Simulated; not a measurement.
# TaBiBr5: which structure is lowest, part 3 of 3

Aim: relax 2 candidate structures of TaBiBr5 by the same steps and rank them by energy.

DFT PBE, scalar-relativistic, plane waves, PAW. The steps go on from the part before.

### 8 Quick check of gap, pressure and forces (candidate B)

Input file input.yaml:

```yaml
crystal:
  lattice:
    - [4.7783919569, 0.0, 0.0]
    - [0.0, 4.7783919569, 0.0]
    - [0.0, 0.0, 8.3925364832]
  atoms:
    - { symbol: Ta, position: [0.5, 0.5, 0.0] }
    - { symbol: Bi, position: [0.0, 0.0, 0.5] }
    - { symbol: Br, position: [0.5, 0.0, 0.7262] }
    - { symbol: Br, position: [0.0, 0.5, 0.7262] }
    - { symbol: Br, position: [0.5, 0.0, 0.2738] }
    - { symbol: Br, position: [0.0, 0.5, 0.2738] }
    - { symbol: Br, position: [0.0, 0.0, 0.0] }
basis:
  ecutwfc: 420
kpoints:
  mp_grid: { grid: [4, 4, 2] }
hamiltonian:
  xc: pbe
scf:
  occupations: { method: gaussian, width: 0.1 }
  lower_state_search: "off"
output:
  forces: true
  stress: true
  eigenvalues: true
```

The run is started by

```console
> dft run input.yaml --threads 1 --pin off --max-ram 2560MiB --backend cpu --events-out ev --progress --plain --runs-dir out
```

The log of the run, shortened:

```text
Warning: RAYON_NUM_THREADS=1 ignored (pool sized by the plan → 1); use --threads N
[...]
Pseudopotentials: kind: paw
Pseudopotential: Ta, paw, valence charge 13, recommended cutoff 420 eV (normal), Ta.paw
Pseudopotential: Bi, paw, valence charge 15, recommended cutoff 420 eV (normal), Bi.paw
Pseudopotential: Br, paw, valence charge 7, recommended cutoff 420 eV (normal), Br.paw
Functional definition: PBE
[...]
Crystal: 7 atoms, lattice volume = 191.627 Å³
[...]
  atom   4  Br     0.00000000     0.00000000     0.37393784
  atom   5  Br     0.00000000     0.00000000    -0.37393784
  atom   6  Br     0.00000000     0.00000000    -0.37393784
  atom   7  Br    -0.00000000     0.00000000     0.00000000
[...]
--- Stress (GPa, compression-positive) ---
        0.338794       0.000000       0.000000
        0.000000       0.338794       0.000000
        0.000000       0.000000      -3.304084
  P = ⅓ Tr σ = -0.8755 GPa (-8.755 kbar)
--- Band table (eV; the first three rows and the last of 12) ---
[...]
```

Wall time 2.8 s (1 thread of Intel Xeon 6975P-C (Granite Rapids), shared host); peak memory 0.5 GiB.

From the probe: pressure -0.9 GPa, largest force 0.37 eV/Å, gap on this mesh none (metal). By this gap the next run takes a mesh of 8×8×6.

### 9 Full relaxation (candidate B)

input.yaml, as its differences from that of step 8:

```diff
@@ -6,3 +6,3 @@
   atoms:
-    - { symbol: Ta, position: [0.5, 0.5, 0.0] }
+    - { symbol: Ta, position: [0.5, 0.5, 0.0], spin: 2.48 }
     - { symbol: Bi, position: [0.0, 0.0, 0.5] }
@@ -16,3 +16,3 @@
 kpoints:
-  mp_grid: { grid: [4, 4, 2] }
+  mp_grid: { grid: [8, 8, 6] }
 hamiltonian:
@@ -21,3 +21,2 @@
   occupations: { method: gaussian, width: 0.1 }
-  lower_state_search: "off"
 output:
@@ -26 +25,13 @@
   eigenvalues: true
+  populations: true
+  write_density: true
+  write_potential: true
+  elf: true
+  volumetric_format: npy
+magnetization:
+  spin_polarized: true
+relax:
+  adjacent_minimum: "off"
+  f_tol: 0.01
+  max_steps: 80
+  cell: { stress_tol: 0.05 }
```

The run is started by

```console
> dft run input.yaml --threads 1 --pin off --max-ram 2560MiB --backend cpu --events-out ev --progress --plain --runs-dir out
```

The log of the run:

```text
Warning: RAYON_NUM_THREADS=1 ignored (pool sized by the plan → 1); use --threads N
[... 10 set-up lines as earlier in the session ...]
Crystal: 7 atoms, lattice volume = 191.627 Å³
Basis set: ecut = 420 eV, 3701 PW (Γ), exchange–correlation on 64×64×120 points (8 copies of the dense FFT grid, shifted against one another)
Bands: 40, of which v1, the nominal top of the filled ones, is band 32 counted from 1 (31 counted from 0)
[... 2 set-up lines as earlier in the session ...]
Magnetic group: BNS 123.339 (UNI 999), of the structure as read, at distance tolerance 5.8e-5 Å
k-points: 60 of 384
[... 7 set-up lines as earlier in the session ...]
Initial density: superposition of atomic densities (chi_scale 0.1, normalization cell, long waves kept (reshape's long-wave potential 0.14 eV rms))
Starting moments: Σ|m| = 2.48 μB on 1 of 7 sites
[... 2 set-up lines as earlier in the session ...]
SCF iter   1: F=—  HF=-36243.690033 eV  |F-HF|=—  |Δ(HF+E_count)|=         —  Δρ=1.83e-2 (↑1.83e-2 ↓1.14e-2)  dr2=6.86e0  dr2_m=7.17e-2  M=2.890 μB ∫|m|=2.944 μB  β_m=0.30  ethr=3.10e-3  ⟨swp⟩=8.6  Hψ=22869  notcnv=0
Mixer restart at iter 1: flushing history
preconditioner: auto → Kerker (q_TF=auto, 2.267 Å⁻¹)  [metal: Δε(μ)=0.002 eV  Ē_g=7.850 eV  σ=0.100 eV  W_gap=0.01  n_scr=38 (ndim 8)  ℏωp=18.0 eV  f_vac=0.023  D(μ)=8.62/eV (n_scr^D=66)]
spin=Collinear: Kerker preconditioning applied to the charge; magnetization (m = ρ↑ − ρ↓) channel mixes plain (no charge-response kernel on spin).
SCF iter   2: F=—  HF=-36243.561242 eV  |F-HF|=—  |Δ(HF+E_count)|=   1.29e-1  Δρ=1.43e-2 (↑1.43e-2 ↓8.68e-3)  dr2=4.49e0  dr2_m=4.99e-2  M=2.990 μB ∫|m|=3.050 μB  β_m=0.63  ethr=3.10e-3  ⟨swp⟩=1.7  Hψ=6110  notcnv=0  defer=35
SCF iter   3: F=—  HF=-36242.941380 eV  |F-HF|=—  |Δ(HF+E_count)|=   6.20e-1  Δρ=4.43e-3 (↑4.43e-3 ↓3.06e-3)  dr2=1.85e-1  dr2_m=1.30e-2  M=2.995 μB ∫|m|=3.220 μB  β_m=0.82  ethr=3.10e-3  ⟨swp⟩=3.1  Hψ=9220  notcnv=0  defer=93
SCF iter   4: F=—  HF=-36243.037468 eV  |F-HF|=—  |Δ(HF+E_count)|=         —  Δρ=2.57e-3 (↑2.57e-3 ↓1.22e-3)  dr2=3.74e-2  dr2_m=2.39e-3  M=2.988 μB ∫|m|=3.153 μB  β_m=0.82  ethr=2.93e-4  ⟨swp⟩=2.7  Hψ=9583  notcnv=0  defer=87
Mixer restart at iter 4: flushing history
SCF iter   5: F=—  HF=-36243.042638 eV  |F-HF|=—  |Δ(HF+E_count)|=   5.17e-3  Δρ=1.38e-3 (↑1.38e-3 ↓7.10e-4)  dr2=1.12e-2  dr2_m=6.40e-4  M=2.988 μB ∫|m|=3.152 μB  β_m=0.91  ethr=5.94e-5  ⟨swp⟩=2.0  Hψ=7339  notcnv=0  defer=91
SCF iter   6: F=—  HF=-36243.044530 eV  |F-HF|=—  |Δ(HF+E_count)|=   1.89e-3  Δρ=4.96e-4 (↑4.96e-4 ↓2.30e-4)  dr2=4.05e-3  dr2_m=7.26e-5  M=2.990 μB ∫|m|=3.154 μB  β_m=0.96  ethr=1.78e-5  ⟨swp⟩=2.0  Hψ=8327  notcnv=0  defer=91
SCF iter   7: F=—  HF=-36243.045153 eV  |F-HF|=—  |Δ(HF+E_count)|=   6.23e-4  Δρ=1.72e-4 (↑1.72e-4 ↓1.60e-4)  dr2=1.29e-3  dr2_m=6.58e-6  M=2.989 μB ∫|m|=3.151 μB  β_m=0.98  ethr=6.43e-6  ⟨swp⟩=1.5  Hψ=5193  notcnv=0  defer=91
SCF iter   8: F=—  HF=-36243.045580 eV  |F-HF|=—  |Δ(HF+E_count)|=   4.27e-4  Δρ=1.11e-4 (↑1.11e-4 ↓9.40e-5)  dr2=3.58e-4  dr2_m=3.01e-6  M=2.989 μB ∫|m|=3.148 μB  β_m=0.97  ethr=2.05e-6  ⟨swp⟩=1.8  Hψ=5880  notcnv=0  defer=89
SCF iter   9: F=—  HF=-36243.045735 eV  |F-HF|=—  |Δ(HF+E_count)|=   1.55e-4  Δρ=5.98e-5 (↑5.98e-5 ↓2.99e-5)  dr2=5.47e-5  dr2_m=1.15e-6  M=2.989 μB ∫|m|=3.147 μB  β_m=0.98  ethr=5.68e-7  ⟨swp⟩=2.1  Hψ=6599  notcnv=0  defer=89
SCF iter  10: F=—  HF=-36243.045772 eV  |F-HF|=—  |Δ(HF+E_count)|=   3.70e-5  Δρ=2.28e-5 (↑2.28e-5 ↓1.17e-5)  dr2=3.20e-6  dr2_m=2.06e-7  M=2.989 μB ∫|m|=3.147 μB  β_m=0.99  ethr=8.68e-8  ⟨swp⟩=2.0  Hψ=6847  notcnv=0  defer=89
SCF iter  11: F=—  HF=-36243.045775 eV  |F-HF|=—  |Δ(HF+E_count)|=   3.09e-6  Δρ=1.06e-5 (↑1.06e-5 ↓4.44e-6)  dr2=7.64e-7  dr2_m=3.96e-8  M=2.989 μB ∫|m|=3.147 μB  β_m=1.00  ethr=5.08e-9  ⟨swp⟩=2.1  Hψ=7893  notcnv=0  defer=89
SCF iter  12: F=—  HF=-36243.045775 eV  |F-HF|=—  |Δ(HF+E_count)|=   2.54e-7  Δρ=3.88e-6 (↑3.88e-6 ↓1.81e-6)  dr2=8.43e-8  dr2_m=6.56e-9  M=2.989 μB ∫|m|=3.147 μB  β_m=1.00  ethr=1.21e-9  ⟨swp⟩=2.0  Hψ=7360  notcnv=0  defer=89
SCF iter  13: F=-36243.045776 eV  HF=-36243.045776 eV  |F-HF|=3.17e-9  |Δ(HF+E_count)|=   5.26e-8  Δρ=2.22e-6 (↑2.22e-6 ↓6.31e-7)  dr2=1.76e-8  dr2_m=1.96e-9  M=2.989 μB ∫|m|=3.147 μB  ethr=1.34e-10  ⟨swp⟩=13.1  Hψ=36142  notcnv=0
SCF 1 converged in 13 iterations: F = -36243.045776 eV  dr2 = 1.76e-8
relax step   1: F+E_penalty+E_count = -36243.04577551 eV  Δ(F+E_penalty+E_count) = +0.000e0 eV  max|allowed force component| = 2.867e-2 eV/Å  Δτ_max = 0.0000 Å  P = +0.527 GPa  Ω = 191.627 Å³  (13 SCF iters, dr2 threshold 1.00e-7 eV, accepted)
[... from here on, the SCF cycles and remarks between the steps are left out ...]
relax step   2: F+E_penalty+E_count = -36243.15474231 eV  Δ(F+E_penalty+E_count) = -1.090e-1 eV  max|allowed force component| = 1.476e-1 eV/Å  Δτ_max = 0.0144 Å  P = -0.030 GPa  Ω = 194.101 Å³  energy of the carried Pulay correction = -3.403e-4 eV  (9 SCF iters, dr2 threshold 7.00e-7 eV, accepted)
relax step   3: F+E_penalty+E_count = -36243.29107721 eV  Δ(F+E_penalty+E_count) = -1.363e-1 eV  max|allowed force component| = 1.684e-1 eV/Å  Δτ_max = 0.0941 Å  P = -0.677 GPa  Ω = 194.012 Å³  energy of the carried Pulay correction = -3.281e-4 eV  (12 SCF iters, dr2 threshold 7.00e-7 eV, accepted)
relax step   4: F+E_penalty+E_count = -36243.43899836 eV  Δ(F+E_penalty+E_count) = -1.479e-1 eV  max|allowed force component| = 1.184e-1 eV/Å  Δτ_max = 0.0854 Å  P = -0.195 GPa  Ω = 190.148 Å³  energy of the carried Pulay correction = +2.056e-4 eV  (11 SCF iters, dr2 threshold 7.00e-7 eV, accepted)
relax step   5: F+E_penalty+E_count = -36243.42278087 eV  Δ(F+E_penalty+E_count) = +1.622e-2 eV  max|allowed force component| = 3.271e-1 eV/Å  Δτ_max = 0.0974 Å  P = +0.353 GPa  Ω = 187.723 Å³  energy of the carried Pulay correction = +5.460e-4 eV  (10 SCF iters, dr2 threshold 7.00e-7 eV, rejected (line search))
relax step   6: F+E_penalty+E_count = -36243.47001306 eV  Δ(F+E_penalty+E_count) = -3.101e-2 eV  max|allowed force component| = 9.042e-2 eV/Å  Δτ_max = 0.0182 Å  P = +0.324 GPa  Ω = 187.648 Å³  energy of the carried Pulay correction = +5.566e-4 eV  (13 SCF iters, accepted)
relax step   7: F+E_penalty+E_count = -36243.47385039 eV  Δ(F+E_penalty+E_count) = -3.837e-3 eV  max|allowed force component| = 2.157e-2 eV/Å  Δτ_max = 0.0256 Å  P = -0.330 GPa  Ω = 190.154 Å³  energy of the carried Pulay correction = +2.047e-4 eV  (9 SCF iters, dr2 threshold 5.11e-7 eV, accepted)
relax step   8: F+E_penalty+E_count = -36243.47570453 eV  Δ(F+E_penalty+E_count) = -1.854e-3 eV  max|allowed force component| = 2.834e-4 eV/Å  Δτ_max = 0.0049 Å  P = -0.002 GPa  Ω = 188.829 Å³  energy of the carried Pulay correction = +3.902e-4 eV  (8 SCF iters, dr2 threshold 3.38e-7 eV, accepted)
relax step   9: F+E_penalty+E_count = -36243.47753312 eV  Δ(F+E_penalty+E_count) = -1.829e-3 eV  max|allowed force component| = 2.374e-4 eV/Å  Δτ_max = 0.0000 Å  P = +0.010 GPa  Ω = 188.829 Å³  stress off target by 1.85e-2 GPa  SCF on the basis re-selected at this cell (its energy is not comparable with the rows above)  (12 SCF iters)
basis re-selected at this cell: Δ(F+E_penalty+E_count) = -1.829e-3 eV, ΔP = +0.012 GPa vs the last step (what re-selecting the basis moved, of the pressure what is left beyond the Pulay correction that the steps carried, after the strain that the cell walked since its last selection, with what the two solves' SCF thresholds leave and, on support functions, any second-order correction that the steps lacked; it is no measure of the basis error at this ecutwfc). The dense FFT grid was sized anew with the basis: this SCF ran on 36×36×48 points, the steps before it on 32×32×60, so part of this shift can come from that change (see relax.cell in the input reference). This SCF's stress stands 1.85e-2 GPa from its target on what of the cell is left free (relax.cell.stress_tol is 5.00e-2 GPa) and its largest allowed force component is 2.37e-4 eV/Å (relax.f_tol is 1.00e-2 eV/Å): within both
SCF converged after 12 iterations
Magnetization: 2.9629 μB (32.9814 up, 30.0186 down)
Absolute magnetization: 3.2119 μB (∫|ρ↑−ρ↓|, with the PAW one-centre terms)
Spin contamination: 0.0389 ħ² per cell (⟨S²⟩ above its minimum at these occupations)
Per-site moments (μB) at R_I (Å): [(2.0650490069610266, 1.2907809727988824), (0.1260957067701122, 1.292462388659063), (-0.020770183800656004, 1.2907809727988824), (-0.020770183800655772, 1.2907809727988824), (-0.020770183800656195, 1.2907809727988824), (-0.020770183800656025, 1.2907809727988824), (0.0752773505367723, 1.2907809727988824)]
Free energy (F): -36243.477533 eV
Harris-Foulkes:  -36243.477533 eV  (|F-HF|=2.91e-11)
Internal energy: -36243.463955 eV  (E = F + TS)
E sigma→0 (E₀):  -36243.470744 eV
Entropy (-TS):   -0.013578 eV (-1.940 meV/atom)
Fermi energy:    8.262744 eV
--- Per-component energies (eV) ---
  E_band       = -382.279949
  E_kinetic    = 1330.729891
  E_local      = -3571.269409  (includes V_loc(G=0)·N_el)
  E_nonlocal   = 927.572259
  E_hartree    = 1123.966581
  E_xc         = -1687.522269
  E_vxc        = -860.265021  (∫ρ·V_xc dr)
  E_paw        = -30292.974986  (= ΣΔE_a)
  E_vpaw       = -456.980487  (= ΣTr[D̂ρ^β])
  E_aug_tail   = -0.000265  (compensation charges beyond the density's cutoff)
  E_ewald      = -4073.965757
  E_smearing   = -0.013578  (= −TS)
  E_closure    = 0.000000  (closes the sum)
  Σ components = -36243.477533   (vs F -36243.477533, Δ=0.00e0)
--- Forces (eV/Å), atoms counted from 1 ---
  atom   1  Ta    -0.00000000     0.00000000    -0.00000000
  atom   2  Bi     0.00000000     0.00000000     0.00000000
  atom   3  Br     0.00000000     0.00000000     0.00023739
  atom   4  Br    -0.00000000     0.00000000     0.00023739
  atom   5  Br    -0.00000000     0.00000000    -0.00023739
  atom   6  Br     0.00000000     0.00000000    -0.00023739
  atom   7  Br    -0.00000000    -0.00000000     0.00000000
  max |Σ_I F_I| component: 2.07e-28 eV/Å
--- Stress (GPa, compression-positive) ---
        0.018452       0.000000      -0.000000
        0.000000       0.018452      -0.000000
       -0.000000      -0.000000      -0.007568
  P = ⅓ Tr σ = 0.0098 GPa (0.098 kbar)
--- Band table (eV; the first three rows and the last of 120) ---
  k-point 0 ↑: bands = ["-61.4933", "-28.1077", "-28.0960", "-28.0960", "-16.1809", "-16.1785", "-16.1751", "-16.1747", "-16.1747", "-8.7538", "-7.8984", "-7.6839", "-7.3161", "-6.1746", "-3.2694", "1.8912", "1.8912", "2.9228", "2.9579", "3.0686", "3.0686", "4.4499", "4.4965", "4.4965", "4.9029", "4.9860", "4.9860", "5.6584", "5.6584", "5.7820", "6.8125", "7.0762", "8.3927", "8.7095", "9.0963", "9.0963", "9.6001", "9.6001", "9.6009", "11.3318"]
[... 3 lines left out ...]
--- Relaxed structure (8 steps of the walk, 7 accepted, 1 SCFs on fresh bases) ---
  F+E_penalty+E_count = -36243.47753312 eV   max|allowed force component| = 2.374e-4 eV/Å   (the final SCF, on the basis selected at the relaxed cell)
  cell:  # Å, volume = 188.8294 Å³
    - [5.185066884613777, 2.2347624508618933e-33, 0.0]
    - [2.8732660082510054e-33, 5.185066884613777, 0.0]
    - [0.0, 0.0, 7.023617588245703]
  atoms:
    - { symbol: Ta, position: [0.49999999999999994, 0.49999999999999994, 0.0] }
    - { symbol: Bi, position: [2.3229343647313585e-34, -3.4355947348248945e-35, 0.5] }
    - { symbol: Br, position: [0.49999999999999994, 3.036368505409862e-36, 0.7505174529181264] }
    - { symbol: Br, position: [3.1164386674784756e-34, 0.49999999999999994, 0.7505174529181264] }
    - { symbol: Br, position: [0.49999999999999994, 1.350621694443435e-35, 0.24948254708187356] }
    - { symbol: Br, position: [8.996647423436701e-35, 0.49999999999999994, 0.24948254708187356] }
    - { symbol: Br, position: [-1.1897166552752707e-33, 7.523446407848949e-36, 0.0] }
--- Löwdin populations: 7 sites ---
  site symbol       q [e]    m [muB]
     0     Ta     12.2388     2.7172
     1     Bi     14.3036     0.2373
     2     Br      7.1787    -0.0338
     3     Br      7.1787    -0.0338
     4     Br      7.1787    -0.0338
     5     Br      7.1787    -0.0338
     6     Br      7.4254     0.0826
  spilling = 0.005040 (of n_electrons = 63.000000)
```

Run time: 6 min. Hardware: 1 thread of Intel Xeon 6975P-C (Granite Rapids), shared host; peak memory 0.98 GiB.

Relaxation path:

```csv
step,E - E(step 1) (eV/cell),largest force component (eV/Å),pressure (GPa),volume (Å³)
1,0.0000,0.0287,0.53,191.63
2,-0.1090,0.1476,-0.03,194.10
3,-0.2453,0.1684,-0.68,194.01
4,-0.3932,0.1184,-0.19,190.15
5,-0.3770,0.3271,0.35,187.72
6,-0.4242,0.0904,0.32,187.65
7,-0.4281,0.0216,-0.33,190.15
8,-0.4299,0.0003,0.00,188.83
9,-0.4318,0.0002,0.01,188.83
```

Step 1 is the start. Step 9 repeats the geometry before it on a plane-wave basis chosen anew for that cell, so its energy need not be comparable with the rows above. Step 5 was tried and not accepted.

|  | before | after | change |
| --- | --- | --- | --- |
| a (Å) | 4.778 | 5.185 | +8.5 % |
| b (Å) | 4.778 | 5.185 | +8.5 % |
| c (Å) | 8.393 | 7.024 | -16.3 % |
| volume (Å³/atom) | 27.38 | 26.98 | -1.5 % |
| shortest distance (Å) | 3.052 | 3.129 | +2.5 % |
| space group (0.01 Å) | P4/mmm | P4/mmm | same |

The run keeps the 16 symmetry operations of the start, so it could not have lowered the symmetry.

Per atom:

| atom | moment in the atom's sphere (μB) | Löwdin electrons |
| --- | --- | --- |
| Ta1 | 2.07 | 12.24 |
| Bi2 | 0.13 | 14.30 |
| Br3 | -0.02 | 7.18 |
| Br4 | -0.02 | 7.18 |
| Br5 | -0.02 | 7.18 |
| Br6 | -0.02 | 7.18 |
| Br7 | 0.08 | 7.43 |

The Löwdin counts miss 0.32 of the 63 electrons, which the atomic orbitals do not span, so they are no charges.

Density in a lattice plane of the grid's cell (edges 5.19 and 7.02 Å, at 0.000 of the third edge), which holds Bi and Br.

Ten even steps from ' ' (0.07 e/Å³) to '@' (8.19 e/Å³):
```
  ....                          ....
....                              ..
                ......              
              ....  ....            
              ..      ..            
              ....  ....            
                ......              
--::..                          ..::
##**--..                      ..--**
@@%%==..                      ..==%%
##**--..                      ..--**
--::..                          ..::
                ......              
              ....  ....            
              ..      ..            
              ....  ....            
                ......              
....                              ..
  ....                          ....
    ..                          ..  
```
Columns run along the first of these edges and rows up along the second, over one cell in 18 and 20 even steps from the bottom left corner. Atoms in the plane (fractional): Bi at (0.00, 0.50), Br at (0.50, 0.75), Br at (0.50, 0.25), Br at (1.00, 0.00).

ELF in the same plane.

Ten even steps from ' ' (0.01) to '@' (0.88):
```
  --%%@@##::  ..------..  ::##@@%%--
%%@@@@%%--..--**%%%%%%**--..--%%@@@@
@@@@##==..::##@@@@%%@@@@##::..==##@@
++==::....**@@%%--  --%%@@**....::==
....  ..--%%@@**      **@@%%--..  ..
::::....--%%@@@@--..--@@@@%%--....::
====--::::**@@@@@@%%@@@@@@**::::--==
========::--**%%%%%%%%%%**--::======
....====--::::----==----::::--====..
**..--====::..          ..::====--..
....====--::::----==----::::--====..
========::--**%%%%%%%%%%**--::======
====--::::**@@@@@@%%@@@@@@**::::--==
::::....--%%@@@@--..--@@@@%%--....::
....  ..--%%@@**      **@@%%--..  ..
++==::....**@@%%--  --%%@@**....::==
@@@@##==..::##@@@@%%@@@@##::..==##@@
%%@@@@%%--..--**%%%%%%**--..--%%@@@@
  --%%@@##::  ..------..  ::##@@%%--
    **@@%%--              --%%@@**  
```
Columns run along the first of these edges and rows up along the second, over one cell in 18 and 20 even steps from the bottom left corner. Atoms in the plane (fractional): Bi at (0.00, 0.50), Br at (0.50, 0.75), Br at (0.50, 0.25), Br at (1.00, 0.00).

Both are smooth fields of the valence electrons: close to the nuclei they are not physical.

Spin density (up less down) in a lattice plane of the grid's cell (edges 5.19 and 7.02 Å, at 0.000 of the third edge), which holds Bi and Br.

Values in e/Å³, 12 rows by 8 columns:
```
 0.00  0.01  0.00  0.00  0.00  0.00  0.00  0.01
 0.00  0.00  0.00  0.00 -0.01  0.00  0.00  0.00
 0.00  0.00  0.00  0.01  0.01  0.01  0.00  0.00
 0.00  0.00  0.00  0.00  0.00  0.00  0.00  0.00
 0.00  0.01  0.01  0.00  0.00  0.00  0.01  0.01
 0.00  0.00  0.01  0.00  0.00  0.00  0.01  0.00
 0.00  0.01  0.01  0.00  0.00  0.00  0.01  0.01
 0.00  0.00  0.00  0.00  0.00  0.00  0.00  0.00
 0.00  0.00  0.00  0.01  0.01  0.01  0.00  0.00
 0.00  0.00  0.00  0.00 -0.01  0.00  0.00  0.00
 0.00  0.01  0.00  0.00  0.00  0.00  0.00  0.01
-0.01  0.02  0.00  0.00  0.00  0.00  0.00  0.02
```
Columns run along the first of these edges and rows up along the second, over one cell in 8 and 12 even steps from the bottom left corner. Atoms in the plane (fractional): Bi at (0.00, 0.50), Br at (0.50, 0.75), Br at (0.50, 0.25), Br at (1.00, 0.00).

Maxima of ELF outside the ion cores: 0.90 in the shell around Br, 0.8 Å from Br.

### 10 A further run, with the input changed

Input file input.yaml:

```yaml
crystal:
  lattice:
    - [5.1850668846, 0.0, 0.0]
    - [0.0, 5.1850668846, 0.0]
    - [0.0, 0.0, 7.0236175882]
  atoms:
    - { symbol: Ta, position: [0.5, 0.5, 0.0], spin: 2.48 }
    - { symbol: Bi, position: [0.0, 0.0, 0.5] }
    - { symbol: Br, position: [0.5, 0.0, 0.7505174529] }
    - { symbol: Br, position: [0.0, 0.5, 0.7505174529] }
    - { symbol: Br, position: [0.5, 0.0, 0.2494825471] }
    - { symbol: Br, position: [0.0, 0.5, 0.2494825471] }
    - { symbol: Br, position: [0.0, 0.0, 0.0] }
basis:
  ecutwfc: 420
kpoints:
  mp_grid: { grid: [8, 8, 6] }
hamiltonian:
  xc: pbe
  hubbard: { sites: [{ species: Ta, l: f, u_eff: 30.0 }] }
scf:
  occupations: { method: gaussian, width: 0.1 }
  max_iter: 75
output:
  forces: true
  eigenvalues: true
  stress: true
magnetization:
  spin_polarized: true
```

The run is started by

```console
> dft run input.yaml --threads 1 --pin off --max-ram 2560MiB --backend cpu --events-out ev --progress --plain --runs-dir out
```

The log of the run:

```text
Error: inconsistent input (hamiltonian.hubbard.sites[].l, hamiltonian.hubbard.sites[].shell): hamiltonian.hubbard: the Ta pseudopotential carries no l=3 pseudo-atomic shell — pick an l its table provides
```

It took 0.13 s on 1 thread of Intel Xeon 6975P-C (Granite Rapids), shared host; peak memory 0.11 GiB.

### 11 What went wrong

The program refused the input before any cycle. The line that matters: «inconsistent input (hamiltonian.hubbard.sites[].l, hamiltonian.hubbard.sites[].shell): hamiltonian.hubbard: the Ta pseudopotential carries no l=3 pseudo-atomic shell — pick an l its table provides»

Look at the input: hamiltonian.hubbard.sites is [{species: Ta, l: f, u_eff: 30.0}]. There is no such shell to put a U on.

Remedy: delete hamiltonian.hubbard.sites.

### 12 Ranking

This closing draws on all 3 parts.

Formation energies count from the elements, computed with the same settings in runs not shown here.

| candidate | start | space group at the end | atoms | volume (Å³/atom) | energy above the lowest (meV/atom) | gap on the mesh (eV) | formation energy (eV/atom) | largest moment (μB) |
| --- | --- | --- | --- | --- | --- | --- | --- | --- |
| B | ZnPd5Se type (P4/mmm, No. 123) | P4/mmm | 7 | 26.98 | 0.0 | 0.00 | +0.177 | 2.07 |
| A | TbIn5Rh type (P4/mmm, No. 123) | P4/mmm | 7 | 27.40 | 134.5 | 0.00 | +0.311 | 2.15 |

**Reading.** B (P4/mmm) is lowest, 134 meV/atom under A. The ranking holds among these candidates alone. The lowest formation energy here, +0.18 eV/atom, is positive, so the elements lie lower than the structures tried; another structure of the compound can lie lower. Spin-orbit coupling is left out for Bi, Ta. 
